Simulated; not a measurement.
**Ba3Y: structure types compared**

Which of 2 starting structures gives the lowest energy for Ba3Y? Each is relaxed alike.

Computed with an electronic-structure code (DFT PBE, scalar-relativistic, plane waves, PAW, unless a step's input says otherwise).

1 further run of the same task is left out (it didn't finish).

## Step 1: The system as given

It takes space group Fm-3m (No. 225, cubic). The conventional cell has a = 9.619 Å, b = 9.619 Å, c = 9.619 Å, α = 90.00°, β = 90.00°, γ = 90.00°. Ba (site symmetry m-3m) is surrounded by 8 Ba at 4.17 Å. Ba (site symmetry -43m) has 4 Ba at 4.17 Å and 4 Y at 4.17 Å as nearest neighbours. Y (site symmetry m-3m) has 8 Ba at 4.17 Å as nearest neighbours.

Structure file:

```
Ba Y
1.0
     0.00000    4.80971    4.80971
     4.80971    0.00000    4.80971
     4.80971    4.80971    0.00000
Ba Y
3 1
Direct
  0.50000 0.50000 0.50000
  0.25000 0.25000 0.25000
  0.75000 0.75000 0.75000
  0.00000 0.00000 0.00000
```

This is candidate A: BiF3 (D0_3) type (Fm-3m, No. 225).

## Step 2: A first look at the start (candidate A)

Contents of input.yaml:

```yaml
crystal:
  lattice:
    - [0.0, 4.8097055194, 4.8097055194]
    - [4.8097055194, 0.0, 4.8097055194]
    - [4.8097055194, 4.8097055194, 0.0]
  atoms:
    - { symbol: Ba, position: [0.5, 0.5, 0.5] }
    - { symbol: Ba, position: [0.25, 0.25, 0.25] }
    - { symbol: Ba, position: [0.75, 0.75, 0.75] }
    - { symbol: "Y", position: [0.0, 0.0, 0.0] }
basis:
  ecutwfc: 420
kpoints:
  mp_grid: { grid: [4, 4, 4] }
hamiltonian:
  xc: pbe
scf:
  occupations: { method: gaussian, width: 0.1 }
  lower_state_search: "off"
output:
  forces: true
  stress: true
  eigenvalues: true
```

The run is started by

```sh
dft run input.yaml --threads 1 --pin off --max-ram 2560MiB --backend cpu --events-out ev --progress --plain --runs-dir out
```

The program printed (excerpt; [...] marks lines left out):

```text
Warning: RAYON_NUM_THREADS=1 ignored (pool sized by the plan → 1); use --threads N
[...]
Pseudopotentials: kind: paw
Pseudopotential: Ba, paw, valence charge 10, recommended cutoff 420 eV (normal), Ba.paw
Pseudopotential: Y, paw, valence charge 11, recommended cutoff 420 eV (normal), Y.paw
Functional definition: PBE
[...]
Crystal: 4 atoms, lattice volume = 222.528 Å³
Basis set: ecut = 420 eV, 4285 PW (Γ), exchange–correlation on 96×96×96 points (8 copies of the dense FFT grid, shifted against one another)
Bands: 25, of which v1, the nominal top of the filled ones, is band 21 counted from 1 (20 counted from 0)
Symmetry: 48 space group operations
Space group: Fm-3m (ITA 225), of the structure as read, at distance tolerance 6.1e-5 Å
k-points: 8 of 64
[...]
SCF iter   1: F=—  HF=-21696.423414 eV  |F-HF|=—  |Δ(HF+E_count)|=         —  Δρ=3.89e-3  dr2=1.40e-1  ethr=1.77e-3  ⟨swp⟩=7.1  Hψ=974  notcnv=0
[...]
SCF iter   7: F=-21696.402913 eV  HF=-21696.402913 eV  |F-HF|=5.53e-9  |Δ(HF+E_count)|=   6.74e-8  Δρ=2.25e-6  dr2=2.44e-8  ethr=2.44e-10  ⟨swp⟩=7.8  Hψ=1073  notcnv=0
[...]
SCF converged after 7 iterations
Free energy (F): -21696.402913 eV
[...]
E sigma→0 (E₀):  -21696.382665 eV
Entropy (-TS):   -0.040497 eV (-10.124 meV/atom)
Fermi energy:    6.334191 eV
[...]
--- Forces (eV/Å), atoms counted from 1 ---
  atom   1  Ba     0.00000000    -0.00000000    -0.00000000
  atom   2  Ba    -0.00000000     0.00000000     0.00000000
  atom   3  Ba    -0.00000000     0.00000000    -0.00000000
  atom   4  Y     -0.00000000    -0.00000000     0.00000000
[...]
--- Stress (GPa, compression-positive) ---
       -0.855372      -0.000000      -0.000000
       -0.000000      -0.855372       0.000000
        0.000000       0.000000      -0.855372
  P = ⅓ Tr σ = -0.8554 GPa (-8.554 kbar)
--- Band table (eV; the first three rows and the last of 8) ---
  k-point 0: bands = ["-37.8020", "-22.3768", "-22.2257", "-22.2248", "-17.7202", "-17.7202", "-17.7202", "-7.6635", "-7.6635", "-7.6635", "-7.4953", "-7.4953", "-7.4953", "-7.2929", "-7.2929", "-7.2929", "3.1449", "5.6122", "5.6122", "6.4961", "6.4961", "6.4961", "6.7205", "6.7205", "6.7205"]
[...]
```

Run time: 5.8 s. Hardware: 1 thread of Intel Xeon Platinum 8259CL at 2.50GHz (Skylake/Cascade Lake), shared host; peak memory 0.47 GiB.

Read-out: pressure -0.9 GPa, largest force 0.00 eV/Å, gap on this mesh none (metal). By this gap the next run takes a mesh of 8×8×8.

## Step 3: Full relaxation (candidate A)

input.yaml: that of step 2 with these lines changed.

```diff
@@ -13,3 +13,3 @@
 kpoints:
-  mp_grid: { grid: [4, 4, 4] }
+  mp_grid: { grid: [8, 8, 8] }
 hamiltonian:
@@ -18,3 +18,2 @@
   occupations: { method: gaussian, width: 0.1 }
-  lower_state_search: "off"
 output:
@@ -23 +22,6 @@
   eigenvalues: true
+relax:
+  adjacent_minimum: "off"
+  f_tol: 0.01
+  max_steps: 80
+  cell: { stress_tol: 0.05 }
```

The run is started by

```sh
dft run input.yaml --threads 1 --pin off --max-ram 2560MiB --backend cpu --events-out ev --progress --plain --runs-dir out
```

The program printed:

```text
Warning: RAYON_NUM_THREADS=1 ignored (pool sized by the plan → 1); use --threads N
Engine: dft, x86_64-unknown-linux-gnu
[... 4 set-up lines as earlier in the session ...]
  parameter kappa = 0.804
  parameter beta = 0.06672455060314922
  exchange = pbe_x(kappa = kappa, mu = beta*pi^2/3)
  correlation = pbe_c(beta = beta)
Crystal: 4 atoms, lattice volume = 222.528 Å³
Basis set: ecut = 420 eV, 4285 PW (Γ), exchange–correlation on 96×96×96 points (8 copies of the dense FFT grid, shifted against one another)
Bands: 25, of which v1, the nominal top of the filled ones, is band 21 counted from 1 (20 counted from 0)
[... 2 set-up lines as earlier in the session ...]
k-points: 29 of 512
Non-local potential: Ba, projectors of the file, l = 0: 3, l = 1: 2, l = 2: 2, l = 3: 2
Non-local potential: Y, projectors of the file, l = 0: 3, l = 1: 2, l = 2: 2, l = 3: 1
PAW form: soft (Blöchl's): semilocal exchange-correlation on the pseudo side does not see the compensation charge
PAW one-centre angular grid: Ba, 194 points (default); XC on 64 Gauss nodes
PAW one-centre angular grid: Y, 590 points (default); XC on 64 Gauss nodes
Initial density: superposition of atomic densities (neutral atoms: chi_scale 0, normalization atom), corrected by the library's trained network
Initial wavefunctions: pseudopotential atomic-orbital guess
Functional: x = pbe(κ = 0.804, μ = 0.2195149727645171), c = pbe(β = 0.06672455060314922)
SCF iter   1: F=—  HF=-21696.436163 eV  |F-HF|=—  |Δ(HF+E_count)|=         —  Δρ=3.49e-3  dr2=1.09e-1  ethr=1.77e-3  ⟨swp⟩=7.3  Hψ=3584  notcnv=0
preconditioner: auto → Kerker (q_TF=auto, 2.058 Å⁻¹)  [metal: Δε(μ)=0.038 eV  Ē_g=1.387 eV  σ=0.100 eV  W_gap=0.21  n_scr=26 (ndim 8)  ℏωp=7.5 eV  f_vac=0.000  D(μ)=4.67/eV (n_scr^D=26)]
SCF iter   2: F=—  HF=-21696.422551 eV  |F-HF|=—  |Δ(HF+E_count)|=   1.36e-2  Δρ=1.81e-3  dr2=2.14e-2  ethr=2.67e-4  ⟨swp⟩=1.1  Hψ=961  notcnv=0
SCF iter   3: F=—  HF=-21696.421682 eV  |F-HF|=—  |Δ(HF+E_count)|=   8.68e-4  Δρ=6.30e-4  dr2=1.17e-3  ethr=5.23e-5  ⟨swp⟩=2.1  Hψ=862  notcnv=0
SCF iter   4: F=—  HF=-21696.421970 eV  |F-HF|=—  |Δ(HF+E_count)|=   2.87e-4  Δρ=2.61e-4  dr2=6.99e-4  ethr=2.85e-6  ⟨swp⟩=2.3  Hψ=1320  notcnv=0
SCF iter   5: F=—  HF=-21696.421888 eV  |F-HF|=—  |Δ(HF+E_count)|=   8.18e-5  Δρ=6.23e-5  dr2=2.88e-5  ethr=1.70e-6  ⟨swp⟩=2.1  Hψ=881  notcnv=0
SCF iter   6: F=—  HF=-21696.421802 eV  |F-HF|=—  |Δ(HF+E_count)|=   8.61e-5  Δρ=9.78e-6  dr2=3.64e-7  ethr=7.02e-8  ⟨swp⟩=2.0  Hψ=1151  notcnv=0
SCF iter   7: F=-21696.421802 eV  HF=-21696.421802 eV  |F-HF|=8.20e-9  |Δ(HF+E_count)|=   5.79e-8  Δρ=1.89e-6  dr2=2.04e-8  ethr=2.44e-10  ⟨swp⟩=8.4  Hψ=3949  notcnv=0
SCF 1 converged in 7 iterations: F = -21696.421802 eV  dr2 = 2.04e-8
relax step   1: F+E_penalty+E_count = -21696.42180200 eV  Δ(F+E_penalty+E_count) = +0.000e0 eV  max|allowed force component| = 8.095e-18 eV/Å  Δτ_max = 0.0000 Å  P = -0.902 GPa  Ω = 222.528 Å³  (7 SCF iters, dr2 threshold 1.00e-7 eV, accepted)
Crystal: 4 atoms, lattice volume = 216.183 Å³
Basis set: ecut = 420 eV, 4279 PW (Γ), exchange–correlation on 96×96×96 points (8 copies of the dense FFT grid, shifted against one another)
Initial density: handed on by an earlier stage of this run
Initial wavefunctions: those handed on with the density
iter 1 solved again at ethr=7.33e-6 eV; its pass at ethr=3.10e-3 eV (dr2=3.01e-3 eV) is discarded
SCF iter   1: F=—  HF=-21696.452152 eV  |F-HF|=—  |Δ(HF+E_count)|=         —  Δρ=6.31e-4  dr2=3.04e-3  ethr=7.33e-6  ⟨swp⟩=2.2  Hψ=4296  notcnv=0
preconditioner: auto → Kerker (q_TF=auto, 2.068 Å⁻¹)  [metal: Δε(μ)=0.015 eV  Ē_g=1.366 eV  σ=0.100 eV  W_gap=0.09  n_scr=26 (ndim 8)  ℏωp=7.6 eV  f_vac=0.000  D(μ)=4.66/eV (n_scr^D=26)]
SCF iter   2: F=—  HF=-21696.451739 eV  |F-HF|=—  |Δ(HF+E_count)|=   4.13e-4  Δρ=3.04e-4  dr2=4.95e-4  ethr=7.33e-6  ⟨swp⟩=2.0  Hψ=802  notcnv=0
SCF iter   3: F=—  HF=-21696.451691 eV  |F-HF|=—  |Δ(HF+E_count)|=   4.74e-5  Δρ=9.28e-5  dr2=2.70e-5  ethr=1.21e-6  ⟨swp⟩=2.0  Hψ=890  notcnv=0
SCF iter   4: F=—  HF=-21696.451608 eV  |F-HF|=—  |Δ(HF+E_count)|=   8.36e-5  Δρ=1.96e-5  dr2=2.25e-6  ethr=6.59e-8  ⟨swp⟩=2.2  Hψ=1330  notcnv=0
SCF iter   5: F=-21696.451608 eV  HF=-21696.451608 eV  |F-HF|=9.84e-8  |Δ(HF+E_count)|=   1.18e-7  Δρ=4.90e-6  dr2=1.41e-7  ethr=9.76e-10  ⟨swp⟩=8.3  Hψ=4132  notcnv=0
SCF 2 converged in 5 iterations: F = -21696.451608 eV  dr2 = 1.41e-7
relax step   2: F+E_penalty+E_count = -21696.45160762 eV  Δ(F+E_penalty+E_count) = -2.981e-2 eV  max|allowed force component| = 2.255e-17 eV/Å  Δτ_max = 0.0000 Å  P = -0.594 GPa  Ω = 216.183 Å³  energy of the carried Pulay correction = +6.592e-5 eV  (5 SCF iters, dr2 threshold 4.00e-7 eV, accepted)
Crystal: 4 atoms, lattice volume = 204.891 Å³
Basis set: ecut = 420 eV, 4015 PW (Γ), exchange–correlation on 96×96×96 points (8 copies of the dense FFT grid, shifted against one another)
iter 1 solved again at ethr=2.17e-5 eV; its pass at ethr=3.10e-3 eV (dr2=8.90e-3 eV) is discarded
SCF iter   1: F=—  HF=-21696.473164 eV  |F-HF|=—  |Δ(HF+E_count)|=         —  Δρ=1.18e-3  dr2=8.68e-3  ethr=2.17e-5  ⟨swp⟩=2.1  Hψ=4667  notcnv=0
preconditioner: auto → Kerker (q_TF=auto, 2.087 Å⁻¹)  [metal: Δε(μ)=0.075 eV  Ē_g=1.401 eV  σ=0.100 eV  W_gap=0.40  n_scr=26 (ndim 8)  ℏωp=7.8 eV  f_vac=0.000  D(μ)=4.48/eV (n_scr^D=26)]
SCF iter   2: F=—  HF=-21696.471889 eV  |F-HF|=—  |Δ(HF+E_count)|=   1.27e-3  Δρ=6.06e-4  dr2=1.74e-3  ethr=2.12e-5  ⟨swp⟩=2.0  Hψ=800  notcnv=0
SCF iter   3: F=—  HF=-21696.471678 eV  |F-HF|=—  |Δ(HF+E_count)|=   2.11e-4  Δρ=1.49e-4  dr2=6.26e-5  ethr=4.24e-6  ⟨swp⟩=2.0  Hψ=888  notcnv=0
SCF iter   4: F=—  HF=-21696.471607 eV  |F-HF|=—  |Δ(HF+E_count)|=   7.12e-5  Δρ=4.19e-5  dr2=1.06e-5  ethr=1.53e-7  ⟨swp⟩=2.0  Hψ=1322  notcnv=0
SCF iter   5: F=—  HF=-21696.471607 eV  |F-HF|=—  |Δ(HF+E_count)|=   1.10e-7  Δρ=1.75e-5  dr2=1.98e-6  ethr=2.59e-8  ⟨swp⟩=2.3  Hψ=938  notcnv=0
SCF iter   6: F=-21696.471607 eV  HF=-21696.471607 eV  |F-HF|=1.88e-8  |Δ(HF+E_count)|=   3.34e-7  Δρ=3.29e-6  dr2=4.11e-8  ethr=9.76e-10  ⟨swp⟩=7.5  Hψ=4031  notcnv=0
SCF 3 converged in 6 iterations: F = -21696.471607 eV  dr2 = 4.11e-8
relax step   3: F+E_penalty+E_count = -21696.47160664 eV  Δ(F+E_penalty+E_count) = -2.000e-2 eV  max|allowed force component| = 1.128e-17 eV/Å  Δτ_max = 0.0000 Å  P = +0.053 GPa  Ω = 204.891 Å³  energy of the carried Pulay correction = +1.881e-4 eV  (6 SCF iters, dr2 threshold 4.00e-7 eV, accepted)
Crystal: 4 atoms, lattice volume = 205.775 Å³
iter 1 solved again at ethr=1.11e-7 eV; its pass at ethr=3.10e-3 eV (dr2=4.55e-5 eV) is discarded
SCF iter   1: F=—  HF=-21696.471831 eV  |F-HF|=—  |Δ(HF+E_count)|=         —  Δρ=9.94e-5  dr2=6.00e-5  ethr=1.11e-7  ⟨swp⟩=3.0  Hψ=4323  notcnv=0
preconditioner: auto → Kerker (q_TF=auto, 2.085 Å⁻¹)  [metal: Δε(μ)=0.066 eV  Ē_g=1.388 eV  σ=0.100 eV  W_gap=0.35  n_scr=26 (ndim 8)  ℏωp=7.8 eV  f_vac=0.000  D(μ)=4.54/eV (n_scr^D=26)]
SCF iter   2: F=—  HF=-21696.471818 eV  |F-HF|=—  |Δ(HF+E_count)|=   1.34e-5  Δρ=4.82e-5  dr2=1.03e-5  ethr=1.11e-7  ⟨swp⟩=2.0  Hψ=820  notcnv=0
SCF iter   3: F=—  HF=-21696.471817 eV  |F-HF|=—  |Δ(HF+E_count)|=   4.20e-7  Δρ=1.35e-5  dr2=6.05e-7  ethr=2.50e-8  ⟨swp⟩=2.0  Hψ=854  notcnv=0
SCF iter   4: F=—  HF=-21696.471736 eV  |F-HF|=—  |Δ(HF+E_count)|=   8.08e-5  Δρ=2.65e-6  dr2=2.52e-8  ethr=1.48e-9  ⟨swp⟩=2.0  Hψ=1320  notcnv=0
SCF iter   5: F=-21696.471736 eV  HF=-21696.471736 eV  |F-HF|=6.55e-11  |Δ(HF+E_count)|=   4.94e-9  Δρ=6.05e-7  dr2=1.36e-9  ethr=1.73e-11  ⟨swp⟩=5.1  Hψ=3272  notcnv=0
SCF 4 converged in 5 iterations: F = -21696.471736 eV  dr2 = 1.36e-9
relax step   4: F+E_penalty+E_count = -21696.47173638 eV  Δ(F+E_penalty+E_count) = -1.297e-4 eV  max|allowed force component| = 1.272e-17 eV/Å  Δτ_max = 0.0000 Å  P = -0.003 GPa  Ω = 205.775 Å³  energy of the carried Pulay correction = +1.783e-4 eV  (5 SCF iters, dr2 threshold 7.09e-9 eV, accepted)
Basis set: ecut = 420 eV, 4015 PW (Γ), exchange–correlation on 90×90×90 points (8 copies of the dense FFT grid, shifted against one another)
Initial wavefunctions: pseudopotential atomic-orbital guess (no wavefunctions were taken with the density)
iter 1 solved again at ethr=2.03e-7 eV; its pass at ethr=3.10e-3 eV (dr2=8.31e-5 eV) is discarded
SCF iter   1: F=—  HF=-21696.471627 eV  |F-HF|=—  |Δ(HF+E_count)|=         —  Δρ=2.19e-5  dr2=9.82e-8  ethr=2.03e-7  ⟨swp⟩=3.9  Hψ=5939  notcnv=0
preconditioner: auto → Kerker (q_TF=auto, 2.085 Å⁻¹)  [metal: Δε(μ)=0.067 eV  Ē_g=1.389 eV  σ=0.100 eV  W_gap=0.36  n_scr=26 (ndim 8)  ℏωp=7.8 eV  f_vac=0.000  D(μ)=4.53/eV (n_scr^D=26)]
SCF iter   2: F=—  HF=-21696.471548 eV  |F-HF|=—  |Δ(HF+E_count)|=   7.87e-5  Δρ=1.15e-5  dr2=2.68e-8  ethr=2.40e-10  ⟨swp⟩=2.9  Hψ=1403  notcnv=0
SCF iter   3: F=—  HF=-21696.471548 eV  |F-HF|=—  |Δ(HF+E_count)|=   1.31e-7  Δρ=3.69e-7  dr2=2.43e-10  ethr=6.54e-11  ⟨swp⟩=2.0  Hψ=1298  notcnv=0
SCF iter   4: F=-21696.471548 eV  HF=-21696.471548 eV  |F-HF|=3.64e-12  |Δ(HF+E_count)|=  1.82e-11  Δρ=1.14e-7  dr2=3.10e-11  ethr=1.00e-12  ⟨swp⟩=5.7  Hψ=3356  notcnv=0
SCF 5 converged in 4 iterations: F = -21696.471548 eV  dr2 = 3.10e-11
relax step   5: F+E_penalty+E_count = -21696.47154842 eV  Δ(F+E_penalty+E_count) = +1.880e-4 eV  max|allowed force component| = 1.402e-17 eV/Å  Δτ_max = 0.0000 Å  P = -0.002 GPa  Ω = 205.775 Å³  stress off target by 2.42e-3 GPa  SCF on the basis re-selected at this cell (its energy is not comparable with the rows above)  (4 SCF iters)
basis re-selected at this cell: Δ(F+E_penalty+E_count) = +1.880e-4 eV, ΔP = +0.000 GPa vs the last step (what re-selecting the basis moved, of the pressure what is left beyond the Pulay correction that the steps carried, after the strain that the cell walked since its last selection, with what the two solves' SCF thresholds leave and, on support functions, any second-order correction that the steps lacked; it is no measure of the basis error at this ecutwfc). The dense FFT grid was sized anew with the basis: this SCF ran on 45×45×45 points, the steps before it on 48×48×48, so part of this shift can come from that change (see relax.cell in the input reference). This SCF's stress stands 2.42e-3 GPa from its target on what of the cell is left free (relax.cell.stress_tol is 5.00e-2 GPa) and its largest allowed force component is 1.40e-17 eV/Å (relax.f_tol is 1.00e-2 eV/Å): within both
SCF converged after 4 iterations
Free energy (F): -21696.471548 eV
Harris-Foulkes:  -21696.471548 eV  (|F-HF|=3.64e-12)
Internal energy: -21696.448879 eV  (E = F + TS)
E sigma→0 (E₀):  -21696.460214 eV
Entropy (-TS):   -0.022669 eV (-5.667 meV/atom)
Fermi energy:    6.986422 eV
--- Per-component energies (eV) ---
  E_band       = -370.020219
  E_kinetic    = 803.175896
  E_local      = -1753.206698  (includes V_loc(G=0)·N_el)
  E_nonlocal   = 222.006794
  E_hartree    = 558.917161
  E_xc         = -672.336720
  E_vxc        = -599.190412  (∫ρ·V_xc dr)
  E_paw        = -18502.968201  (= ΣΔE_a)
  E_vpaw       = -160.640254  (= ΣTr[D̂ρ^β])
  E_aug_tail   = -0.000002  (compensation charges beyond the density's cutoff)
  E_ewald      = -2352.037108
  E_smearing   = -0.022669  (= −TS)
  E_closure    = 0.000000  (closes the sum)
  Σ components = -21696.471548   (vs F -21696.471548, Δ=0.00e0)
--- Forces (eV/Å), atoms counted from 1 ---
  atom   1  Ba     0.00000000    -0.00000000    -0.00000000
  atom   2  Ba    -0.00000000     0.00000000     0.00000000
  atom   3  Ba     0.00000000    -0.00000000    -0.00000000
  atom   4  Y      0.00000000    -0.00000000    -0.00000000
  max |Σ_I F_I| component: 1.33e-17 eV/Å
--- Stress (GPa, compression-positive) ---
       -0.002416       0.000000       0.000000
        0.000000      -0.002416      -0.000000
        0.000000       0.000000      -0.002416
  P = ⅓ Tr σ = -0.0024 GPa (-0.024 kbar)
--- Band table (eV; the first three rows and the last of 29) ---
  k-point 0: bands = ["-36.9234", "-21.6014", "-21.4107", "-21.4106", "-16.8583", "-16.8583", "-16.8583", "-6.9281", "-6.9281", "-6.9281", "-6.7290", "-6.7290", "-6.7290", "-6.4662", "-6.4662", "-6.4662", "3.7493", "6.1480", "6.1480", "7.1821", "7.1821", "7.1821", "7.4731", "7.4731", "7.4731"]
  k-point 1: bands = ["-36.9234", "-21.5992", "-21.4122", "-21.4114", "-16.8583", "-16.8583", "-16.8582", "-6.9440", "-6.9403", "-6.9403", "-6.7159", "-6.7159", "-6.6928", "-6.4884", "-6.4667", "-6.4667", "3.8747", "6.2222", "6.2222", "6.9660", "7.1783", "7.1783", "7.3636", "7.4839", "7.4839"]
  k-point 2: bands = ["-36.9234", "-21.5936", "-21.4161", "-21.4134", "-16.8583", "-16.8583", "-16.8580", "-6.9650", "-6.9650", "-6.9602", "-6.6894", "-6.6894", "-6.6349", "-6.5344", "-6.4676", "-6.4676", "4.2246", "6.4284", "6.4284", "6.6126", "7.0326", "7.1982", "7.1982", "7.4764", "7.4764"]
  k-point 28: bands = ["-36.9234", "-21.5794", "-21.4223", "-21.4223", "-16.8585", "-16.8580", "-16.8580", "-7.0770", "-6.9589", "-6.9589", "-6.7508", "-6.5671", "-6.5669", "-6.5060", "-6.5060", "-6.4773", "5.2967", "6.0694", "6.0694", "6.2674", "7.3730", "7.4922", "7.5719", "7.5719", "7.6342"]
--- Relaxed structure (4 steps of the walk, 4 accepted, 1 SCFs on fresh bases) ---
  F+E_penalty+E_count = -21696.47154842 eV   max|allowed force component| = 1.402e-17 eV/Å   (the final SCF, on the basis selected at the relaxed cell)
  cell:  # Å, volume = 205.7752 Å³
    - [1.2419969330183003e-34, 4.685842782672001, 4.685842782672001]
    - [4.685842782672001, -1.8351300837225517e-34, 4.685842782672001]
    - [4.685842782672001, 4.685842782672001, -2.3128212118065135e-34]
  atoms:
    - { symbol: Ba, position: [0.5, 0.5, 0.5] }
    - { symbol: Ba, position: [0.25, 0.25, 0.25] }
    - { symbol: Ba, position: [0.75, 0.75, 0.75] }
    - { symbol: Y, position: [5.615345491642926e-35, -1.096478325805485e-34, 2.7268576528590967e-35] }
```

Run time: 65 s. Hardware: 1 thread of Intel Xeon Platinum 8259CL at 2.50GHz (Skylake/Cascade Lake), shared host; peak memory 0.59 GiB.

Step by step:

```
step  E - E(step 1) (eV/cell)  largest force component (eV/Å)  pressure (GPa)  volume (Å³)
   1                   0.0000                          0.0000           -0.90       222.53
   2                  -0.0298                          0.0000           -0.59       216.18
   3                  -0.0498                          0.0000            0.05       204.89
   4                  -0.0499                          0.0000            0.00       205.78
   5                  -0.0497                          0.0000            0.00       205.78
```

Step 1 is the start. Step 5 repeats the geometry before it on a plane-wave basis chosen anew for that cell, so its energy need not be comparable with the rows above.

Lengths and angles in the start's conventional setting:

|  | before | after | change |
| --- | --- | --- | --- |
| a (Å) | 9.619 | 9.372 | -2.6 % |
| b (Å) | 9.619 | 9.372 | -2.6 % |
| c (Å) | 9.619 | 9.372 | -2.6 % |
| volume (Å³/atom) | 55.63 | 51.44 | -7.5 % |
| shortest distance (Å) | 4.165 | 4.058 | -2.6 % |
| space group (0.01 Å) | Fm-3m | Fm-3m | same |

The run keeps the 48 symmetry operations of the start, so it could not have lowered the symmetry.

(Part 1 of 2 ends here.)
